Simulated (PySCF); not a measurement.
# IrCl₆ (-3): ligand-field states, part 2 of 3

PySCF 2.14.0. Atoms count from 0. The steps go on from the part before.

### Step 5. Ligand-field states: state-averaged CASSCF (polar angle and twist at [54.7356, 45]°) in water

What the job is given:

```
{"job": {"kind": "lf", "basis": {"metal": "x2c-TZVPall", "ligand": "x2c-SVPall"}, "nevpt": true, "solvent": "water", "reuse": true}, "charge": -3, "metal": "Ir", "open_shell": "d6"}
Ir     0.000000     0.000000     0.000000
Cl     1.802883    -0.746779     1.379867
Cl    -0.254712     1.934732     1.379867
Cl    -1.548171    -1.187953     1.379867
Cl     1.802883     0.746779    -1.379867
Cl    -1.548171     1.187953    -1.379867
Cl    -0.254712    -1.934732    -1.379867
```

With the program's defaults for keys left out, this is: state-averaged CASSCF of the metal d shell, SC-NEVPT2 on the averaged canonical orbitals, state-interaction spin-orbit coupling.

What it wrote:

```text
basis functions 189, electrons 182, active (6e, 5o)
start from the orbitals of the previous structure
stage 1: DIIS on the effective Fock matrix, level shift 0.30
cycle   1  E = -20588.8513135421  dE = -2.059e+04  max|g| = 6.998e+01
cycle   2  E = -20591.3017565233  dE = -2.450e+00  max|g| = 3.278e-01
cycle   3  E = -20591.4807380543  dE = -1.790e-01  max|g| = 9.963e-02
cycle   4  E = -20591.5114306604  dE = -3.069e-02  max|g| = 6.190e-02
cycle   5  E = -20591.5170957782  dE = -5.665e-03  max|g| = 3.176e-02
cycle   6  E = -20591.5191956133  dE = -2.100e-03  max|g| = 1.639e-02
cycle   7  E = -20591.5200263487  dE = -8.307e-04  max|g| = 8.979e-03
cycle   8  E = -20591.5201439735  dE = -1.176e-04  max|g| = 4.983e-03
cycle   9  E = -20591.5202327746  dE = -8.880e-05  max|g| = 2.935e-03
cycle  10  E = -20591.5202603575  dE = -2.758e-05  max|g| = 1.864e-03
...
cycle  31  E = -20591.5202759398  dE =  1.586e-07  max|g| = 6.559e-04
cycle  32  E = -20591.5202757395  dE =  2.003e-07  max|g| = 7.019e-04
cycle  33  E = -20591.5202754505  dE =  2.890e-07  max|g| = 7.657e-04
cycle  34  E = -20591.5202750263  dE =  4.242e-07  max|g| = 8.429e-04
cycle  35  E = -20591.5202744114  dE =  6.149e-07  max|g| = 9.385e-04
cycle  36  E = -20591.5202735100  dE =  9.014e-07  max|g| = 1.040e-03
stage 2: quasi-Newton rotations from the point of smallest gradient
cycle  38  E = -20591.5202767075  dE = -2.053e-07  max|g| = 1.270e-04
cycle  39  E = -20591.5202767291  dE = -2.153e-08  max|g| = 9.040e-05
cycle  40  E = -20591.5202767450  dE = -1.589e-08  max|g| = 1.087e-05
cycle  41  E = -20591.5202767451  dE = -1.783e-10  max|g| = 2.796e-06
converged average energy = -20591.5202767451

 mult deg   label        CASSCF/cm-1   NEVPT2/cm-1
   1   1   1A1                 0.0           0.0
   3   1   3A2             13271.2       19408.1
   3   2   3E              13578.8       19838.7
   3   1   3A1             17400.0       23026.8
   3   2   3E              18037.2       23830.4
   1   1   1A2             18508.0       24182.7
   1   2   1E              18750.3       24665.5
   1   1   1A1             26142.9       30818.5
   1   2   1E              27131.2       31882.6
   5   1   5A1             20046.4       32333.1
   5   2   5E              20552.4       33122.7
   3   2   3E              32962.4       43629.7
   3   1   3A2             33131.1       43861.4
   3   1   3A1             33645.5       44166.2
   3   2   3E              33851.5       44630.5
   3   2   3E              36403.8       46821.5
   3   2   3E              38089.5       47195.4
   3   1   3A1             38294.9       47369.4
   3   1   3A2             37130.6       47830.1
   3   2   3E              37193.1       47960.3
   1   1   1A1             39594.1       49404.9
   1   2   1E              39696.0       49829.1
   1   2   1E              40261.7       50245.5
   1   1   1A1             41316.4       51148.7
   1   1   1A2             44705.8       53873.1
   1   1   1A1             45529.5       54081.8
   1   2   1E              45253.2       54279.6
   1   2   1E              46008.7       54874.4
   1   1   1A2             46221.5       55460.4
   3   1   3A2             48772.2       56175.2
   3   2   3E              48881.3       56467.7
   5   2   5E              41342.8       57227.6
   3   1   3A2             47606.5       58097.6
   1   2   1E              53139.2       61224.0
   1   2   1E              55799.1       63874.4
   1   1   1A1             56294.6       64454.1
   3   2   3E              54529.4       68618.0
   3   1   3A2             56910.8       70535.7
   1   2   1E              60701.2       70978.2
   3   2   3E              57164.0       70993.4
   3   2   3E              57620.4       71387.3
   3   1   3A1             57763.9       71633.8
   3   1   3A1             58444.1       72360.7
   3   2   3E              60757.5       73325.1
   3   1   3A2             64912.9       75169.8
   1   1   1A1             64135.6       75483.6
   1   1   1A1             64511.4       75686.2
   1   2   1E              64550.9       76003.6
   1   1   1A2             63877.8       76698.3
   1   1   1A2             66015.5       77796.9
   1   2   1E              66256.1       78225.4
   1   2   1E              75511.6       80579.5
   1   1   1A1             76374.5       82420.4
   3   1   3A1             72373.0       82505.4
   3   2   3E              72071.8       82581.7
   3   2   3E              72887.8       83292.6
   3   1   3A2             73227.6       83826.5
   1   2   1E              77615.0       88583.8
   1   1   1A2             79170.1       88598.1
   1   2   1E              78679.4       88605.1

spin-orbit levels / cm-1
      0.00  x1  1A1 0.88 3E 0.08 3A2 0.04
  17674.48  x1  3E 0.45 3A2 0.22 3E 0.15
  17675.50  x1  3E 0.46 3A2 0.22 3E 0.15
  18559.21  x1  3E 0.42 3A2 0.32 3A1 0.08
  18561.28  x1  3E 0.43 3A2 0.31 3A1 0.08
  18591.70  x1  3A2 0.60 3E 0.22 3E 0.06
  18964.87  x1  3A1 0.28 3E 0.27 1A2 0.19
  19117.04  x1  3E 0.47 3E 0.24 1E 0.12
  19117.74  x1  3E 0.47 3E 0.24 1E 0.12
  23675.53  x1  3E 0.50 3A2 0.18 1A1 0.11
  23896.98  x1  3E 0.61 3A1 0.16 1A2 0.11
  24121.00  x1  3A2 0.28 3E 0.19 3E 0.19
  24122.75  x1  3A2 0.27 3E 0.20 3E 0.19
  25443.18  x1  3E 0.35 3A1 0.31 3E 0.20
  25444.70  x1  3E 0.36 3A1 0.31 3E 0.20
  26616.38  x1  3E 0.56 3A1 0.25 5E 0.06
  26616.73  x1  3E 0.56 3A1 0.25 5E 0.06
  26812.96  x1  3E 0.79 5E 0.08 5A1 0.03
  27825.24  x1  1A2 0.52 3A1 0.39 5E 0.03
  28073.37  x1  3E 0.74 1A2 0.10 3A1 0.08
  28090.02  x1  1E 0.63 3E 0.24 3A1 0.03
  28090.57  x1  1E 0.63 3E 0.24 3A1 0.03
  32054.77  x1  5A1 0.32 5E 0.32 1A1 0.17
  32157.92  x1  5E 0.51 5A1 0.30 3E 0.05
  32158.10  x1  5E 0.51 5A1 0.30 3E 0.05
  32458.72  x1  1A1 0.67 5E 0.11 5A1 0.06
  33271.46  x1  1E 0.83 3E 0.04
  33271.47  x1  1E 0.83 3E 0.03
  34753.58  x1  5A1 0.71 5E 0.17 3E 0.06
  34753.63  x1  5A1 0.71 5E 0.17 3E 0.06
```

Run time: 51 s. Hardware: 1 thread of Arm Neoverse V2, shared host; peak memory 0.6 GiB.

Warnings kept with the result: strongly covalent, metal-shell active space is small for this complex.

Key values:

```csv
quantity,value
spin-orbit constant ζ,3563 cm⁻¹
```

Powder susceptibility:

```csv
T (K),χT (cm³ K/mol),μ(eff)
2,0.000,0.04
20,0.002,0.11
100,0.008,0.25
300,0.024,0.43
```

### Step 6. Ligand-field states: state-averaged CASSCF (polar angle and twist at [52, 30]°) in water

What the job is given:

```
{"job": {"kind": "lf", "basis": {"metal": "x2c-TZVPall", "ligand": "x2c-SVPall"}, "nevpt": true, "solvent": "water", "reuse": true}, "charge": -3, "metal": "Ir", "open_shell": "d6"}
Ir     0.000000     0.000000     0.000000
Cl     1.819172    -0.487446     1.471431
Cl    -0.487446     1.819172     1.471431
Cl    -1.331727    -1.331727     1.471431
Cl     1.819172     0.487446    -1.471431
Cl    -1.331727     1.331727    -1.471431
Cl    -0.487446    -1.819172    -1.471431
```

Method: state-averaged CASSCF of the metal d shell, SC-NEVPT2 on the averaged canonical orbitals, state-interaction spin-orbit coupling.

What it wrote:

```text
basis functions 189, electrons 182, active (6e, 5o)
start from the orbitals of the previous structure
stage 1: DIIS on the effective Fock matrix, level shift 0.30
cycle   1  E = -20589.4047839898  dE = -2.059e+04  max|g| = 4.527e+01
cycle   2  E = -20591.3284114844  dE = -1.924e+00  max|g| = 3.041e-01
cycle   3  E = -20591.4761413229  dE = -1.477e-01  max|g| = 1.015e-01
cycle   4  E = -20591.5001258897  dE = -2.398e-02  max|g| = 5.457e-02
cycle   5  E = -20591.5042475682  dE = -4.122e-03  max|g| = 2.827e-02
cycle   6  E = -20591.5056646366  dE = -1.417e-03  max|g| = 1.522e-02
cycle   7  E = -20591.5061352596  dE = -4.706e-04  max|g| = 8.035e-03
cycle   8  E = -20591.5061982268  dE = -6.297e-05  max|g| = 4.013e-03
cycle   9  E = -20591.5062551657  dE = -5.694e-05  max|g| = 1.968e-03
cycle  10  E = -20591.5062720167  dE = -1.685e-05  max|g| = 1.236e-03
...
cycle  29  E = -20591.5062811951  dE =  1.092e-07  max|g| = 3.202e-04
cycle  30  E = -20591.5062810724  dE =  1.227e-07  max|g| = 3.997e-04
cycle  31  E = -20591.5062808394  dE =  2.330e-07  max|g| = 4.792e-04
cycle  32  E = -20591.5062804524  dE =  3.870e-07  max|g| = 5.784e-04
cycle  33  E = -20591.5062798622  dE =  5.902e-07  max|g| = 7.023e-04
cycle  34  E = -20591.5062789287  dE =  9.335e-07  max|g| = 8.621e-04
cycle  35  E = -20591.5062774265  dE =  1.502e-06  max|g| = 1.067e-03
stage 2: quasi-Newton rotations from the point of smallest gradient
cycle  37  E = -20591.5062816985  dE = -1.378e-07  max|g| = 1.147e-04
cycle  38  E = -20591.5062817168  dE = -1.825e-08  max|g| = 7.438e-05
cycle  39  E = -20591.5062817276  dE = -1.080e-08  max|g| = 7.075e-06
converged average energy = -20591.5062817276

 mult deg   label        CASSCF/cm-1   NEVPT2/cm-1
   1   1   1A1                 0.0           0.0
   3   1   3A2             10429.7       15733.2
   3   2   3E              11122.0       16441.5
   3   1   3A1             13397.4       18362.6
   1   1   1A2             15997.0       20518.8
   1   2   1E              16911.1       22111.7
   3   2   3E              17060.5       22694.0
   1   1   1A1             21053.9       25097.7
   5   1   5A1             14975.5       25817.5
   5   2   5E              16570.9       28364.5
   1   2   1E              26063.8       30351.6
   3   2   3E              28376.9       37771.6
   3   1   3A1             29454.3       38318.6
   3   1   3A2             28906.0       38576.8
   3   1   3H              29479.0       39285.0
   3   1   3H              29481.7       39295.7
   3   2   3E              30759.4       39864.3
   3   1   3A2             32006.5       41435.7
   3   2   3E              33351.8       41690.2
   3   1   3A1             34322.5       42356.5
   1   1   1A1             35068.7       43188.0
   3   2   3E              33668.8       43411.1
   1   2   1E              35298.7       44415.4
   1   2   1E              35860.2       44479.0
   1   1   1A2             37439.3       45558.1
   1   1   1A1             37247.1       45650.2
   1   2   1E              39565.7       47668.6
   1   1   1A1             40292.2       47886.4
   5   2   5E              34908.3       49503.9
   1   2   1E              41954.2       49523.8
   3   2   3E              43594.3       50650.9
   1   1   1A2             42986.5       51089.8
   3   1   3A2             44280.4       51256.1
   3   1   3A2             43381.7       52963.1
   1   2   1E              47808.5       55382.8
   1   2   1E              50753.4       57202.7
   1   1   1A1             50509.6       57214.7
   3   2   3E              48320.3       61009.7
   3   1   3A2             50233.5       62007.6
   3   2   3E              50179.9       62826.9
   3   1   3A1             50655.2       63059.8
   3   2   3E              51577.9       63435.7
   3   1   3A1             52072.4       64969.1
   3   2   3E              53525.2       65010.1
   1   2   1E              55085.7       65746.8
   3   1   3A2             58051.1       66816.8
   1   2   1E              58193.2       68016.1
   1   1   1A1             59081.6       68400.8
   1   1   1A1             56633.2       68401.0
   1   1   1A2             56974.1       68621.3
   1   1   1A2             59448.3       69165.0
   1   2   1E              60419.4       70416.5
   3   2   3E              63049.8       72559.2
   3   1   3A1             65759.3       74349.3
   1   2   1E              67326.2       75075.4
   1   2   1E              70254.0       75879.4
   3   2   3E              67111.7       76040.4
   3   1   3A2             66981.8       76077.1
   1   1   1A1             70566.5       76777.2
   1   1   1A1             69556.3       78298.7

spin-orbit levels / cm-1
      0.00  x1  1A1 0.85 3E 0.09 3A2 0.04
  14083.56  x1  3E 0.78 3E 0.07 5A1 0.05
  14084.31  x1  3E 0.78 3E 0.07 5A1 0.05
  15110.39  x1  3A2 0.57 3A1 0.20 3E 0.06
  15111.30  x1  3A2 0.57 3A1 0.20 3E 0.06
  15332.52  x1  3A2 0.66 3E 0.11 1A1 0.08
  15566.48  x1  3A1 0.44 1A2 0.25 3E 0.11
  16517.62  x1  3E 0.69 1E 0.08 3E 0.08
  16518.37  x1  3E 0.69 1E 0.08 3E 0.08
  20476.10  x1  3E 0.74 5E 0.10 3A1 0.09
  20721.19  x1  3A1 0.53 3A2 0.29 1E 0.04
  20721.71  x1  3A1 0.53 3A2 0.29 1E 0.04
  20826.79  x1  3E 0.53 1A1 0.13 5E 0.12
  23190.10  x1  1E 0.32 3E 0.32 3E 0.19
  23191.67  x1  1E 0.32 3E 0.32 3E 0.19
  24386.07  x1  3E 0.48 5E 0.21 5A1 0.19
  24441.86  x1  3E 0.59 5E 0.15 5A1 0.13
  24442.88  x1  3E 0.59 5E 0.15 5A1 0.13
  24699.47  x1  1A2 0.57 3A1 0.31 5E 0.05
  25770.41  x1  1E 0.42 3E 0.37 5A1 0.08
  25770.69  x1  1E 0.42 3E 0.37 5A1 0.08
  25947.12  x1  3E 0.73 3A1 0.07 3E 0.06
  27260.00  x1  5A1 0.27 1A1 0.26 3E 0.24
  27281.12  x1  5A1 0.39 5E 0.25 3E 0.20
  27281.70  x1  5A1 0.39 5E 0.25 3E 0.20
  27486.37  x1  1A1 0.52 5A1 0.12 3E 0.12
  29148.27  x1  5A1 0.79 3E 0.11
  29148.63  x1  5A1 0.79 3E 0.11
  30036.95  x1  5E 0.64 5A1 0.20 3A1 0.04
  30037.27  x1  5E 0.64 5A1 0.20 3A1 0.04
```

Wall time 48 s (1 thread of Arm Neoverse V2, shared host); peak memory 0.59 GiB.

Warnings kept with the result: strongly covalent, metal-shell active space is small for this complex.

From this job:

```csv
quantity,value
spin-orbit constant ζ,3504 cm⁻¹
```

Powder susceptibility:

```csv
T (K),χT (cm³ K/mol),μ(eff)
2,0.000,0.04
20,0.002,0.12
100,0.009,0.27
300,0.028,0.47
```

### Step 7. Ligand-field states: state-averaged CASSCF (polar angle and twist at [50, 15]°) in water

What the job is given:

```
{"job": {"kind": "lf", "basis": {"metal": "x2c-TZVPall", "ligand": "x2c-SVPall"}, "nevpt": true, "solvent": "water", "reuse": true}, "charge": -3, "metal": "Ir", "open_shell": "d6"}
Ir     0.000000     0.000000     0.000000
Cl     1.815183    -0.238973     1.536262
Cl    -0.700635     1.691481     1.536262
Cl    -1.114549    -1.452508     1.536262
Cl     1.815183     0.238973    -1.536262
Cl    -1.114549     1.452508    -1.536262
Cl    -0.700635    -1.691481    -1.536262
```

Method: state-averaged CASSCF of the metal d shell, SC-NEVPT2 on the averaged canonical orbitals, state-interaction spin-orbit coupling.

What it wrote:

```text
basis functions 189, electrons 182, active (6e, 5o)
start from the orbitals of the previous structure
stage 1: DIIS on the effective Fock matrix, level shift 0.30
cycle   1  E = -20589.6456909052  dE = -2.059e+04  max|g| = 3.791e+01
cycle   2  E = -20591.3377398456  dE = -1.692e+00  max|g| = 3.217e-01
cycle   3  E = -20591.4685520018  dE = -1.308e-01  max|g| = 9.488e-02
cycle   4  E = -20591.4890730991  dE = -2.052e-02  max|g| = 4.115e-02
cycle   5  E = -20591.4926201095  dE = -3.547e-03  max|g| = 2.154e-02
cycle   6  E = -20591.4935860353  dE = -9.659e-04  max|g| = 1.193e-02
cycle   7  E = -20591.4938408134  dE = -2.548e-04  max|g| = 6.021e-03
cycle   8  E = -20591.4938944821  dE = -5.367e-05  max|g| = 2.979e-03
cycle   9  E = -20591.4939347071  dE = -4.023e-05  max|g| = 1.516e-03
cycle  10  E = -20591.4939431896  dE = -8.482e-06  max|g| = 7.907e-04
...
cycle  30  E = -20591.4939479652  dE =  5.347e-08  max|g| = 3.566e-04
cycle  31  E = -20591.4939478621  dE =  1.031e-07  max|g| = 4.299e-04
cycle  32  E = -20591.4939476993  dE =  1.628e-07  max|g| = 5.240e-04
cycle  33  E = -20591.4939474368  dE =  2.625e-07  max|g| = 6.437e-04
cycle  34  E = -20591.4939470277  dE =  4.091e-07  max|g| = 7.907e-04
cycle  35  E = -20591.4939463727  dE =  6.550e-07  max|g| = 9.751e-04
cycle  36  E = -20591.4939453095  dE =  1.063e-06  max|g| = 1.209e-03
stage 2: quasi-Newton rotations from the point of smallest gradient
cycle  38  E = -20591.4939481827  dE = -6.412e-08  max|g| = 5.720e-05
cycle  39  E = -20591.4939481864  dE = -3.623e-09  max|g| = 5.331e-05
cycle  40  E = -20591.4939481921  dE = -5.693e-09  max|g| = 5.217e-06
converged average energy = -20591.4939481921

 mult deg   label        CASSCF/cm-1   NEVPT2/cm-1
   1   1   1A1                 0.0           0.0
   3   1   3A2              6436.4       10959.6
   3   2   3E               6919.9       11195.0
   3   1   3A1              7764.4       12091.6
   1   1   1A2             12437.2       15745.4
   1   1   1A1             13979.5       17254.9
   5   1   5A1              8123.0       17553.3
   1   2   1E              14063.9       18377.2
   3   2   3E              16246.3       21691.6
   5   2   5E              11072.2       22121.2
   1   2   1E              24619.7       28524.2
   3   2   3E              21804.7       29985.4
   3   2   3E              22262.5       30098.6
   3   1   3A1             23771.6       30910.4
   3   1   3A2             22939.5       31257.2
   3   1   3A2             23801.0       31833.8
   3   2   3E              24587.1       33382.0
   3   2   3E              26372.7       34210.5
   1   1   1A1             27678.4       34707.4
   1   1   1A2             27906.2       34981.7
   3   1   3A1             28800.7       35913.5
   1   1   1A1             30761.3       36467.6
   1   2   1E              29662.9       36805.8
   1   2   1E              29241.4       36989.5
   3   2   3E              29000.1       37538.8
   1   2   1E              31069.8       38396.4
   5   2   5E              26706.2       40063.8
   1   1   1A1             33231.1       40778.4
   1   2   1E              34980.8       41149.7
   3   2   3E              36366.9       42813.1
   3   1   3A2             37886.6       43238.1
   1   1   1A2             38599.3       45332.3
   1   1   1A1             42982.5       48107.6
   1   2   1E              42035.3       48376.2
   1   2   1E              44285.6       49364.2
   3   1   3A2             40025.5       50402.7
   3   2   3E              40408.1       51770.8
   3   1   3A2             41801.2       51918.2
   3   1   3A1             41523.4       52401.4
   3   2   3E              41145.7       52821.1
   3   2   3E              43069.6       52867.4
   3   2   3E              43994.4       54984.6
   3   1   3A1             44070.3       55817.8
   3   1   3A2             48756.5       56248.4
   1   2   1E              46641.1       57777.9
   1   1   1A2             47752.4       58611.6
   1   1   1A1             47717.9       58735.9
   1   1   1A1             51046.1       58845.1
   1   1   1A2             51278.3       58891.1
   1   2   1E              50478.6       59218.9
   3   2   3E              53176.9       61148.5
   1   2   1E              52323.9       61594.6
   1   2   1E              57622.4       64337.6
   3   1   3A1             57480.4       64845.9
   1   2   1E              61915.2       65495.5
   3   1   3A2             58136.8       65808.0
   3   2   3E              59740.7       67345.4
   1   1   1A1             63615.6       68447.7
   1   1   1A1             62583.9       71346.2
   1   1   1A2             66328.2       73466.5

spin-orbit levels / cm-1
      0.00  x1  1A1 0.80 3E 0.11 3A2 0.04
   8353.98  x1  3E 0.85 5A1 0.07
   8354.08  x1  3E 0.85 5A1 0.07
  10238.70  x1  3A1 0.57 1A2 0.27 5E 0.05
  10327.34  x1  3A2 0.62 1A1 0.18 3E 0.05
  10624.44  x1  3A2 0.52 3A1 0.30 5E 0.10
  10624.48  x1  3A2 0.52 3A1 0.30 5E 0.10
  11933.85  x1  3E 0.78 5E 0.06 5A1 0.05
  11933.91  x1  3E 0.78 5E 0.06 5A1 0.05
  15369.97  x1  3A1 0.54 3A2 0.34 5A1 0.05
  15370.10  x1  3A1 0.54 3A2 0.34 5A1 0.05
  16231.21  x1  3E 0.78 5E 0.15 3E 0.04
  16752.15  x1  3E 0.46 5A1 0.23 1A1 0.13
  18390.59  x1  5A1 0.49 5E 0.16 3A2 0.09
  19072.05  x1  5A1 0.66 5E 0.12 3A2 0.07
  19072.06  x1  5A1 0.66 5E 0.12 3A2 0.07
  20222.35  x1  1E 0.72 3E 0.08 3E 0.06
  20223.13  x1  1E 0.72 3E 0.08 3E 0.06
  20387.01  x1  1A2 0.60 3A1 0.25 5E 0.08
  20924.58  x1  1A1 0.66 3A2 0.17 5E 0.05
  21040.14  x1  5A1 0.84 3E 0.06
  21040.21  x1  5A1 0.84 3E 0.06
  22869.65  x1  3E 0.38 5E 0.38 3A1 0.11
  22922.25  x1  3E 0.45 5E 0.27 3E 0.08
  23183.21  x1  3E 0.55 5E 0.24 5A1 0.06
  23183.38  x1  3E 0.55 5E 0.24 5A1 0.06
  23465.03  x1  5E 0.78 3A1 0.07 3A2 0.05
  23465.08  x1  5E 0.78 3A1 0.07 3A2 0.05
  24491.20  x1  3E 0.59 5E 0.20 1E 0.06
  24491.30  x1  3E 0.59 5E 0.20 1E 0.06
```

Run time: 50 s. Hardware: 1 thread of Arm Neoverse V2, shared host; peak memory 0.6 GiB.

Warnings kept with the result: strongly covalent, metal-shell active space is small for this complex.

In short:

```csv
quantity,value
spin-orbit constant ζ,3446 cm⁻¹
```

Powder susceptibility:

```csv
T (K),χT (cm³ K/mol),μ(eff)
2,0.000,0.04
20,0.002,0.14
100,0.012,0.30
300,0.035,0.53
```

[end of part 2 of 3]
